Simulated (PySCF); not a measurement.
# Ne²⁺: excitation energies in aug-cc-pwCVQZ

Wanted: the excitation energy of neon, up a ladder of methods.

The numbers are computed with PySCF 2.14.0 (unrestricted determinants in a Gaussian basis, no spin-orbit coupling in the energies), except any that are marked as measured or tabulated.

## (1) Starting point

```
Element                                   : neon (Z = 10)
Basis                                     : aug-cc-pwCVQZ (9s8p6d4f2g, 109 functions)
Hamiltonian                               : the non-relativistic Hamiltonian (point nucleus)
State 1                                   : Ne²⁺: [He] 2s1 2p5, high-spin 3P determinant (an excited configuration)
State 2                                   : Ne²⁺: [He] 2s1 2p5, 2s spin antiparallel (an excited configuration)
Needed too, but not shown                 : Ne²⁺ [He] 2s2 2p4 (3P)
Methods                                   : UHF, LDA, PBE, PBE0, r2SCAN, CAM-B3LYP, TPSSh, r2SCAN0, MP2
Core shells frozen in the correlated runs : valence: 1s2; valence and next inner shell: nothing (for Ne²⁺)
```

Outer shells as boxes (Hund's rule):

Ne2+ [He] 2s1 2p5
```
[He] core
2s [↑ ]
2p [↑↓][↑↓][↑ ]
```

The runs were made by one driver on top of PySCF. The scripts below sum up each run's settings (the driver also hands on starting orbitals that pick excited configurations, and frozen orbitals as a list rather than a count), and the logs come from the driver's own runs. The driver starts from symmetry-adapted Hartree-Fock orbitals, holds the occupation by maximum overlap and uses a logarithmic radial grid for functionals, so a plain start would take other cycles.

The integrals over 109 functions and the set-up took 1.8 s of CPU time.

## (2) Ne²⁺ [He] 2s1 2p5: the ladder of methods

#### UHF

Contents of input.py:

```python
from pyscf import gto, scf, dft, mp, cc
import basis_set_exchange as bse
mol = gto.M(atom="Ne 0 0 0", charge=2, spin=2, symmetry="D2h",
            basis=gto.basis.parse(bse.get_basis("aug-cc-pwCVQZ", elements=["Ne"], fmt="nwchem")))
mf = scf.UHF(mol)
mf.irrep_nelec = {'Ag': (2, 1), 'B1u': (1, 1), 'B2u': (1, 1), 'B3u': (1, 0)}
mf.kernel()
```

What it wrote:

```text
damping factor = 0
level_shift factor = 0
DIIS = <class 'pyscf.scf.diis.CDIIS'>
diis_start_cycle = 1
diis_space = 10
diis_damp = 0
SCF conv_tol = 1e-09
SCF conv_tol_grad = None
number electrons alpha = 5  beta = 3
cycle= 1 E= -125.404504648524  delta_E= -0.00289  |g|= 0.0196  |ddm|= 0.0239
cycle= 2 E= -125.404563750087  delta_E= -5.91e-05  |g|= 0.00319  |ddm|= 0.00421
cycle= 3 E= -125.404565674885  delta_E= -1.92e-06  |g|= 0.000155  |ddm|= 0.00109
cycle= 4 E= -125.404565682518  delta_E= -7.63e-09  |g|= 3.53e-05  |ddm|= 0.000185
cycle= 5 E= -125.404565682949  delta_E= -4.3e-10  |g|= 1.06e-05  |ddm|= 4.78e-05
converged SCF energy = -125.404565682949  <S^2> = 2.0032579  2S+1 = 3.0021711
```

CPU time 17 s on a shared host, the integrals not counted.

Orbital energies by shell (radii are means over both spins):

```tsv
shell	electrons	mean orbital energy (eV)	spread (eV)	rms radius (bohr)
1s α	1	-944.17	0	0.183
1s β	1	-938.91	0	0.183
2s α	1	-99.410	0	0.891
2p α	3	-69.960	3.700	0.916
2p β	2	-60.439	0	0.916
```

⟨S²⟩ = 2.003, ⟨L²⟩ = 2.00.

Spin-orbit constants on these orbitals (cm⁻¹; bare nucleus, screened nucleus, mean field): 2p 832.2, 665.7, 595.5. To first order in LS coupling the lowest level has J = 2 and lies 0.0369 eV below the centre of the term.

#### LDA

Changes to input.py:

```diff
@@ -4,3 +4,3 @@
             basis=gto.basis.parse(bse.get_basis("aug-cc-pwCVQZ", elements=["Ne"], fmt="nwchem")))
-mf = scf.UHF(mol)
+mf = dft.UKS(mol, xc="LDA,VWN")
 mf.irrep_nelec = {'Ag': (2, 1), 'B1u': (1, 1), 'B2u': (1, 1), 'B3u': (1, 0)}
```

What it wrote:

```text
damping factor = 0
level_shift factor = 0
DIIS = <class 'pyscf.scf.diis.CDIIS'>
diis_start_cycle = 1
diis_space = 10
diis_damp = 0
SCF conv_tol = 1e-09
SCF conv_tol_grad = None
number electrons alpha = 5  beta = 3
XC functionals = LDA,VWN
    P. A. M. Dirac.,  Math. Proc. Cambridge Philos. Soc. 26, 376 (1930)
    F. Bloch.,  Z. Phys. 57, 545 (1929)
    S. H. Vosko, L. Wilk, and M. Nusair.,  Can. J. Phys. 58, 1200 (1980)
cycle= 1 E= -125.061210519382  delta_E= -0.0104  |g|= 0.0233  |ddm|= 0.569
cycle= 2 E= -125.061234427397  delta_E= -2.39e-05  |g|= 0.00449  |ddm|= 0.0143
cycle= 3 E= -125.06123679856  delta_E= -2.37e-06  |g|= 0.00199  |ddm|= 0.00641
cycle= 4 E= -125.061237453474  delta_E= -6.55e-07  |g|= 6.68e-05  |ddm|= 0.00217
cycle= 5 E= -125.061237454368  delta_E= -8.94e-10  |g|= 2.27e-06  |ddm|= 9.45e-05
converged SCF energy = -125.061237454368  <S^2> = 2.001175  2S+1 = 3.0007833
```

CPU time 0.91 s on a shared host, the integrals not counted.

#### PBE

Changes to input.py:

```diff
@@ -4,3 +4,3 @@
             basis=gto.basis.parse(bse.get_basis("aug-cc-pwCVQZ", elements=["Ne"], fmt="nwchem")))
-mf = dft.UKS(mol, xc="LDA,VWN")
+mf = dft.UKS(mol, xc="PBE")
 mf.irrep_nelec = {'Ag': (2, 1), 'B1u': (1, 1), 'B2u': (1, 1), 'B3u': (1, 0)}
```

What it wrote:

```text
damping factor = 0
level_shift factor = 0
DIIS = <class 'pyscf.scf.diis.CDIIS'>
diis_start_cycle = 1
diis_space = 10
diis_damp = 0
SCF conv_tol = 1e-09
SCF conv_tol_grad = None
number electrons alpha = 5  beta = 3
XC functionals = PBE
    J. P. Perdew, K. Burke, and M. Ernzerhof.,  Phys. Rev. Lett. 77, 3865 (1996)
    J. P. Perdew, K. Burke, and M. Ernzerhof.,  Phys. Rev. Lett. 78, 1396 (1997)
    J. P. Perdew, K. Burke, and M. Ernzerhof.,  Phys. Rev. Lett. 77, 3865 (1996)
    J. P. Perdew, K. Burke, and M. Ernzerhof.,  Phys. Rev. Lett. 78, 1396 (1997)
cycle= 1 E= -125.712892994557  delta_E= -0.00749  |g|= 0.0151  |ddm|= 0.299
cycle= 2 E= -125.712916131299  delta_E= -2.31e-05  |g|= 0.00413  |ddm|= 0.0176
cycle= 3 E= -125.712918461201  delta_E= -2.33e-06  |g|= 0.00147  |ddm|= 0.00584
cycle= 4 E= -125.712918828244  delta_E= -3.67e-07  |g|= 7.84e-05  |ddm|= 0.0016
cycle= 5 E= -125.712918829528  delta_E= -1.28e-09  |g|= 5.48e-06  |ddm|= 9.98e-05
cycle= 6 E= -125.712918829534  delta_E= -5.73e-12  |g|= 8.77e-08  |ddm|= 6.62e-06
converged SCF energy = -125.712918829534  <S^2> = 2.0010718  2S+1 = 3.0007144
```

CPU time 1.5 s on a shared host, the integrals not counted.

#### PBE0

Changes to input.py:

```diff
@@ -4,3 +4,3 @@
             basis=gto.basis.parse(bse.get_basis("aug-cc-pwCVQZ", elements=["Ne"], fmt="nwchem")))
-mf = dft.UKS(mol, xc="PBE")
+mf = dft.UKS(mol, xc="PBE0")
 mf.irrep_nelec = {'Ag': (2, 1), 'B1u': (1, 1), 'B2u': (1, 1), 'B3u': (1, 0)}
```

What it wrote:

```text
damping factor = 0
level_shift factor = 0
DIIS = <class 'pyscf.scf.diis.CDIIS'>
diis_start_cycle = 1
diis_space = 10
diis_damp = 0
SCF conv_tol = 1e-09
SCF conv_tol_grad = None
number electrons alpha = 5  beta = 3
XC functionals = PBE0
    C. Adamo and V. Barone.,  J. Chem. Phys. 110, 6158 (1999)
    M. Ernzerhof and G. E. Scuseria.,  J. Chem. Phys. 110, 5029 (1999)
cycle= 1 E= -125.696990124437  delta_E= -0.00522  |g|= 0.0157  |ddm|= 0.215
cycle= 2 E= -125.697028781076  delta_E= -3.87e-05  |g|= 0.00377  |ddm|= 0.0159
cycle= 3 E= -125.697031225796  delta_E= -2.44e-06  |g|= 0.00133  |ddm|= 0.00554
cycle= 4 E= -125.697031526777  delta_E= -3.01e-07  |g|= 7.89e-05  |ddm|= 0.00146
cycle= 5 E= -125.697031528668  delta_E= -1.89e-09  |g|= 4.65e-06  |ddm|= 0.000158
cycle= 6 E= -125.697031528671  delta_E= -3.69e-12  |g|= 2.06e-07  |ddm|= 5.81e-06
converged SCF energy = -125.697031528671  <S^2> = 2.0013663  2S+1 = 3.0009107
```

CPU time 2.4 s on a shared host, the integrals not counted.

#### r2SCAN

Changes to input.py:

```diff
@@ -4,3 +4,3 @@
             basis=gto.basis.parse(bse.get_basis("aug-cc-pwCVQZ", elements=["Ne"], fmt="nwchem")))
-mf = dft.UKS(mol, xc="PBE0")
+mf = dft.UKS(mol, xc="R2SCAN")
 mf.irrep_nelec = {'Ag': (2, 1), 'B1u': (1, 1), 'B2u': (1, 1), 'B3u': (1, 0)}
```

What it wrote:

```text
damping factor = 0
level_shift factor = 0
DIIS = <class 'pyscf.scf.diis.CDIIS'>
diis_start_cycle = 1
diis_space = 10
diis_damp = 0
SCF conv_tol = 1e-09
SCF conv_tol_grad = None
number electrons alpha = 5  beta = 3
XC functionals = R2SCAN
    J. W. Furness, A. D. Kaplan, J. Ning, J. P. Perdew, and J. Sun.,  J. Phys. Chem. Lett. 11, 8208-8215 (2020)
    J. W. Furness, A. D. Kaplan, J. Ning, J. P. Perdew, and J. Sun.,  J. Phys. Chem. Lett. 11, 9248-9248 (2020)
    J. W. Furness, A. D. Kaplan, J. Ning, J. P. Perdew, and J. Sun.,  J. Phys. Chem. Lett. 11, 8208-8215 (2020)
    J. W. Furness, A. D. Kaplan, J. Ning, J. P. Perdew, and J. Sun.,  J. Phys. Chem. Lett. 11, 9248-9248 (2020)
cycle= 1 E= -125.751436404662  delta_E= -0.006  |g|= 0.0205  |ddm|= 0.327
cycle= 2 E= -125.751487261226  delta_E= -5.09e-05  |g|= 0.00692  |ddm|= 0.0247
cycle= 3 E= -125.751494586875  delta_E= -7.33e-06  |g|= 0.00168  |ddm|= 0.00885
cycle= 4 E= -125.751495054644  delta_E= -4.68e-07  |g|= 7.91e-05  |ddm|= 0.00183
cycle= 5 E= -125.751495056659  delta_E= -2.02e-09  |g|= 6.12e-06  |ddm|= 0.000144
cycle= 6 E= -125.751495056666  delta_E= -6.17e-12  |g|= 3.08e-07  |ddm|= 8.01e-06
converged SCF energy = -125.751495056666  <S^2> = 2.0016583  2S+1 = 3.0011053
```

CPU time 2.1 s on a shared host, the integrals not counted.

#### CAM-B3LYP

Changes to input.py:

```diff
@@ -4,3 +4,3 @@
             basis=gto.basis.parse(bse.get_basis("aug-cc-pwCVQZ", elements=["Ne"], fmt="nwchem")))
-mf = dft.UKS(mol, xc="R2SCAN")
+mf = dft.UKS(mol, xc="CAMB3LYP")
 mf.irrep_nelec = {'Ag': (2, 1), 'B1u': (1, 1), 'B2u': (1, 1), 'B3u': (1, 0)}
```

What it wrote:

```text
damping factor = 0
level_shift factor = 0
DIIS = <class 'pyscf.scf.diis.CDIIS'>
diis_start_cycle = 1
diis_space = 10
diis_damp = 0
SCF conv_tol = 1e-09
SCF conv_tol_grad = None
number electrons alpha = 5  beta = 3
XC functionals = CAMB3LYP
    T. Yanai, D. P. Tew, and N. C. Handy.,  Chem. Phys. Lett. 393, 51 (2004)
cycle= 1 E= -125.771494949308  delta_E= -0.00667  |g|= 0.0193  |ddm|= 0.315
cycle= 2 E= -125.771555276575  delta_E= -6.03e-05  |g|= 0.00559  |ddm|= 0.021
cycle= 3 E= -125.771560549154  delta_E= -5.27e-06  |g|= 0.00148  |ddm|= 0.00759
cycle= 4 E= -125.771560969858  delta_E= -4.21e-07  |g|= 0.000106  |ddm|= 0.00168
cycle= 5 E= -125.771560974029  delta_E= -4.17e-09  |g|= 6.49e-06  |ddm|= 0.000216
cycle= 6 E= -125.771560974037  delta_E= -7.79e-12  |g|= 3.28e-07  |ddm|= 8.74e-06
converged SCF energy = -125.771560974037  <S^2> = 2.0013099  2S+1 = 3.0008731
```

It used 5.3 s of CPU time after the integrals (shared host).

#### TPSSh

Changes to input.py:

```diff
@@ -4,3 +4,3 @@
             basis=gto.basis.parse(bse.get_basis("aug-cc-pwCVQZ", elements=["Ne"], fmt="nwchem")))
-mf = dft.UKS(mol, xc="CAMB3LYP")
+mf = dft.UKS(mol, xc="TPSSH")
 mf.irrep_nelec = {'Ag': (2, 1), 'B1u': (1, 1), 'B2u': (1, 1), 'B3u': (1, 0)}
```

What it wrote:

```text
damping factor = 0
level_shift factor = 0
DIIS = <class 'pyscf.scf.diis.CDIIS'>
diis_start_cycle = 1
diis_space = 10
diis_damp = 0
SCF conv_tol = 1e-09
SCF conv_tol_grad = None
number electrons alpha = 5  beta = 3
XC functionals = TPSSH
    V. N. Staroverov, G. E. Scuseria, J. Tao, and J. P. Perdew.,  J. Chem. Phys. 119, 12129 (2003)
cycle= 1 E= -125.798515838724  delta_E= -0.00532  |g|= 0.0196  |ddm|= 0.333
cycle= 2 E= -125.798558628085  delta_E= -4.28e-05  |g|= 0.00662  |ddm|= 0.0265
cycle= 3 E= -125.798565384226  delta_E= -6.76e-06  |g|= 0.0015  |ddm|= 0.00863
cycle= 4 E= -125.798565763908  delta_E= -3.8e-07  |g|= 7.2e-05  |ddm|= 0.0017
cycle= 5 E= -125.798565765212  delta_E= -1.3e-09  |g|= 6.72e-06  |ddm|= 0.000109
cycle= 6 E= -125.79856576522  delta_E= -8.04e-12  |g|= 8.37e-08  |ddm|= 8.53e-06
converged SCF energy = -125.79856576522  <S^2> = 2.00118  2S+1 = 3.0007866
```

It used 3.7 s of CPU time after the integrals (shared host).

#### r2SCAN0

Changes to input.py:

```diff
@@ -4,3 +4,3 @@
             basis=gto.basis.parse(bse.get_basis("aug-cc-pwCVQZ", elements=["Ne"], fmt="nwchem")))
-mf = dft.UKS(mol, xc="TPSSH")
+mf = dft.UKS(mol, xc="HYB_MGGA_XC_R2SCAN0")
 mf.irrep_nelec = {'Ag': (2, 1), 'B1u': (1, 1), 'B2u': (1, 1), 'B3u': (1, 0)}
```

What it wrote:

```text
damping factor = 0
level_shift factor = 0
DIIS = <class 'pyscf.scf.diis.CDIIS'>
diis_start_cycle = 1
diis_space = 10
diis_damp = 0
SCF conv_tol = 1e-09
SCF conv_tol_grad = None
number electrons alpha = 5  beta = 3
XC functionals = HYB_MGGA_XC_R2SCAN0
    M. Bursch, H. Neugebauer, S. Ehlert, and S. Grimme.,  J. Chem. Phys. 156, 134105 (2022)
cycle= 1 E= -125.73008310204  delta_E= -0.00468  |g|= 0.0191  |ddm|= 0.244
cycle= 2 E= -125.730134897322  delta_E= -5.18e-05  |g|= 0.00474  |ddm|= 0.0195
cycle= 3 E= -125.73013871642  delta_E= -3.82e-06  |g|= 0.00145  |ddm|= 0.00641
cycle= 4 E= -125.73013908551  delta_E= -3.69e-07  |g|= 0.000118  |ddm|= 0.00158
cycle= 5 E= -125.730139090675  delta_E= -5.16e-09  |g|= 5.32e-06  |ddm|= 0.000235
cycle= 6 E= -125.730139090679  delta_E= -4.52e-12  |g|= 2.91e-07  |ddm|= 6.9e-06
converged SCF energy = -125.730139090679  <S^2> = 2.0018421  2S+1 = 3.0012278
```

CPU time 3.7 s on a shared host, the integrals not counted.

#### MP2 (valence)

Contents of input.py:

```python
from pyscf import gto, scf, dft, mp, cc
import basis_set_exchange as bse
mol = gto.M(atom="Ne 0 0 0", charge=2, spin=2, symmetry="D2h",
            basis=gto.basis.parse(bse.get_basis("aug-cc-pwCVQZ", elements=["Ne"], fmt="nwchem")))
mf = scf.UHF(mol)
mf.irrep_nelec = {'Ag': (2, 1), 'B1u': (1, 1), 'B2u': (1, 1), 'B3u': (1, 0)}
mf.kernel()
mp.UMP2(mf, frozen=1).kernel()
```

No log was kept for this step.

CPU time 2.4 s on a shared host, the integrals not counted.

With 6 electrons correlated, the MP2 correlation energy is -0.20188 hartree (-0.04295 same spin, -0.15893 opposite spin); the SCS form gives -0.20503. Largest pairs of shells: 2p-2p -0.1730, 2s-2p -0.0288, 2s-2s 0.0000.

## (3) Ne²⁺ [He] 2s1 2p5, continued

#### MP2 (valence and next inner shell)

input.py: that of step 2 with these lines changed.

```diff
@@ -7,2 +7,2 @@
 mf.kernel()
-mp.UMP2(mf, frozen=1).kernel()
+mp.UMP2(mf, frozen=0).kernel()
```

No log was kept for this step.

CPU time 2.4 s on a shared host, the integrals not counted.

With 8 electrons correlated, the MP2 correlation energy is -0.26668 hartree (-0.05385 same spin, -0.21282 opposite spin); the SCS form gives -0.27334. Largest pairs of shells: 2p-2p -0.1730, 1s-1s -0.0382, 2s-2p -0.0288, 1s-2p -0.0236, 1s-2s -0.0030.

Radial density 4πr²ρ of Ne²⁺ at UHF:

```tsv
r (bohr)	density	spin density
0.00241	0.0422	0.001
0.00405	0.115	0.004
0.00682	0.309	0.010
0.0115	0.797	0.026
0.0193	1.93	0.063
0.0324	4.21	0.135
0.0546	7.70	0.239
0.0918	10.6	0.301
0.154	9.37	0.251
0.260	5.69	0.565
0.437	6.10	1.938
0.735	6.47	2.426
1.24	2.44	0.754
2.08	0.195	0.023
3.50	0.00216	0.000
5.88	1.08e-05	0.000
```

(Part 1 of 2 ends here.)
